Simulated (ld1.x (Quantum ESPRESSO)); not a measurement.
# A TM potential for vanadium, from input to tests

Do these settings give a usable potential? It is generated, then checked for transferability, scattering, ghosts and hardness.

The numbers are computed with ld1.x (Quantum ESPRESSO) 7.5 (LDA (PZ), scalar-relativistic, spin-unpolarised reference atom).

### 1 The design

Typed settings, in words:

| Quantity | Value |
| --- | --- |
| element | vanadium (V, Z = 23) |
| type | norm-conserving Troullier–Martins (Kleinman–Bylander form) |
| frozen core | [Ar] |
| valence charge | 5 |
| reference configuration | 3d3 4s1 4p1 |
| partial waves | 4s (bound): rc 3.00 bohr; 4p (bound): rc 3.20 bohr; 3d (bound): rc 2.20 bohr |
| local potential | the d channel |
| core correction | not asked for |

The outer shells as boxes (Hund's rule for the drawing; the calculation is spin-unpolarised):

```
[Ar] core
3d [↑ ][↑ ][↑ ][  ][  ]
4s [↑ ]
4p [↑ ][  ][  ]
```

### 2 The generation run

Contents of V.in:

```
 &input
   title='V', zed=23., rel=1, dft='PZ', iswitch=3,
   config='[Ar] 3d3 4s1 4p1',
   nld=3, rlderiv=3.50, eminld=-2.0, emaxld=5.0, deld=0.02
 /
 &inputp
   pseudotype=2, tm=.true., lloc=2,
   nlcc=.false.,
   file_pseudopw='V.UPF', file_wfcaegen='ae.wfc', file_wfcncgen='nc.wfc', file_beta='beta', file_chi='chi'
 /
3
4S  1  0   1.00   0.00  3.00  3.00  0.0
4P  2  1   1.00   0.00  3.20  3.20  0.0
3D  3  2   3.00   0.00  2.20  2.20  0.0
 &test
   configts(1)='3d3 4s1 4p1'
 /
```

Command:

```sh
$ ld1.x < V.in > V.out
```

Output in V.out (without the banner and most projector matrices):

```text
     Program LD1 v.7.5
     --------------------------- All-electron run ----------------------------

     V
     scalar relativistic calculation

     atomic number is 23.00
     dft =PZ   lsd =0 sic =0 latt =0  beta=0.20 tr2=1.0E-14
     Exchange-correlation= PZ
                           (   1   1   0   0   0   0   0)
     mesh =1181 r(mesh) = 100.93793 a.u. xmin = -7.00 dx = 0.01250
     1 Ry =  13.60569312 eV, c = 137.03599908

     n l     nl                  e(Ry)          e(Ha)          e(eV)
     1 0     1S 1( 2.00)      -393.4089      -196.7045     -5352.6011
     2 0     2S 1( 2.00)       -44.2796       -22.1398      -602.4541
     2 1     2P 1( 6.00)       -37.0584       -18.5292      -504.2052
     3 0     3S 1( 2.00)        -5.2365        -2.6183       -71.2465
     3 1     3P 1( 6.00)        -3.3348        -1.6674       -45.3728
     3 2     3D 1( 3.00)        -0.4935        -0.2468        -6.7144
     4 0     4S 1( 1.00)        -0.4190        -0.2095        -5.7014
     4 1     4P 1( 1.00)        -0.1617        -0.0808        -2.1998

     final scf error:  4.3E-15 reached in  27 iterations

     Etot =   -1893.865874 Ry,    -946.932937 Ha,  -25767.357893 eV

     Ekin =    1910.399224 Ry,     955.199612 Ha,   25992.305587 eV
     Encl =   -4509.566527 Ry,   -2254.783263 Ha,  -61355.778283 eV
     Eh   =     791.454075 Ry,     395.727038 Ha,   10768.281268 eV
     Exc  =     -86.152646 Ry,     -43.076323 Ha,   -1172.166465 eV

     normalization and overlap integrals

     s(1S/1S) =  1.000000  <r> =   0.0666  <r2> =    0.0060  r(max) =   0.0435
     s(2S/2S) =  1.000000  <r> =   0.3091  <r2> =    0.1129  r(max) =   0.2565
     s(2P/2P) =  1.000000  <r> =   0.2745  <r2> =    0.0929  r(max) =   0.2074
     s(3S/3S) =  1.000000  <r> =   0.9504  <r2> =    1.0435  r(max) =   0.8204
     s(3P/3P) =  1.000000  <r> =   1.0177  <r2> =    1.2229  r(max) =   0.8411
     s(3D/3D) =  1.000000  <r> =   1.4169  <r2> =    2.6905  r(max) =   0.8843
     s(4S/4S) =  1.000000  <r> =   3.2441  <r2> =   12.1521  r(max) =   2.6899
     s(4P/4P) =  1.000000  <r> =   4.4272  <r2> =   23.0409  r(max) =   3.4974

     ------------------------ End of All-electron run ------------------------

     --------------------- Generating NC pseudopotential ---------------------

      Generating local pot.: lloc=2, matching radius rcloc =   2.2000

      Wfc   4S  rcut= 2.973  Using Troullier-Martins method

      Wfc   4P  rcut= 3.204  Using Troullier-Martins method

     ------------------- End of pseudopotential generation -------------------

     [... the all-electron block is printed once more ...]


     Computing logarithmic derivative in   3.51935
     Computing logarithmic derivative in   3.51935
     Computing the partial wave expansion
     R is outside the sphere for l=    0 j= 0.00
     R is outside the sphere for l=    1 j= 0.00
       no projector for channel:   2

     ---------------------- Testing the pseudopotential ----------------------

     V
     scalar relativistic calculation

     atomic number is 23.00   valence charge is  5.00
     dft =PZ   lsd =0 sic =0 latt =0  beta=0.20 tr2=1.0E-14
     mesh =1181 r(mesh) = 100.93793 xmin = -7.00 dx = 0.01250

     n l     nl             e AE (Ry)        e PS (Ry)    De AE-PS (Ry)
     3 2     3D   1( 3.00)       -0.49350       -0.49350        0.00000
     1 0     4S   1( 1.00)       -0.41904       -0.41904        0.00000
     2 1     4P   1( 1.00)       -0.16168       -0.16168       -0.00000

     eps = 6.3E-15  iter = 17

     Etot =   -1893.865874 Ry,    -946.932937 Ha,  -25767.357893 eV
     Etotps =   -11.376344 Ry,      -5.688172 Ha,    -154.783049 eV

     Ekin =      19.760634 Ry,       9.880317 Ha,     268.857125 eV
     Encl =     -38.947861 Ry,     -19.473931 Ha,    -529.912646 eV
     Ehrt =      10.197368 Ry,       5.098684 Ha,     138.742262 eV
     Ecxc =      -2.890344 Ry,      -1.445172 Ha,     -39.325138 eV
     Epseu=       0.503859 Ry,       0.251929 Ha,       6.855347 eV

     ---------------------- End of pseudopotential test ----------------------
```

Wall time 2.8 s (1 thread, shared host). (Generation and the later configuration tests together.)

Partial waves on a coarse radial grid (AE all-electron, PS pseudo):

| r (bohr) | 3d AE | 3d PS |
| --- | --- | --- |
| 0.160 | 0.1133 | 0.0159 |
| 0.320 | 0.3820 | 0.1136 |
| 0.480 | 0.6142 | 0.3177 |
| 0.640 | 0.7538 | 0.5760 |
| 0.800 | 0.8118 | 0.7963 |
| 0.960 | 0.8146 | 0.9110 |
| 1.120 | 0.7851 | 0.9135 |
| 1.280 | 0.7389 | 0.8431 |
| 1.440 | 0.6850 | 0.7470 |
| 1.600 | 0.6291 | 0.6562 |
| 1.760 | 0.5740 | 0.5819 |
| 1.920 | 0.5216 | 0.5227 |
| 2.080 | 0.4727 | 0.4727 |
| 2.240 | 0.4275 | 0.4275 |
| 2.400 | 0.3861 | 0.3861 |
| 2.560 | 0.3484 | 0.3484 |
| 2.720 | 0.3141 | 0.3141 |
| 2.880 | 0.2831 | 0.2831 |
| 3.040 | 0.2549 | 0.2549 |
| 3.200 | 0.2295 | 0.2295 |
| 3.360 | 0.2065 | 0.2065 |
| 3.520 | 0.1858 | 0.1858 |
| 3.680 | 0.1670 | 0.1670 |
| 3.840 | 0.1502 | 0.1502 |
| 4.000 | 0.1349 | 0.1349 |
| 4.160 | 0.1212 | 0.1212 |

(Continued in part 2 of 2.)
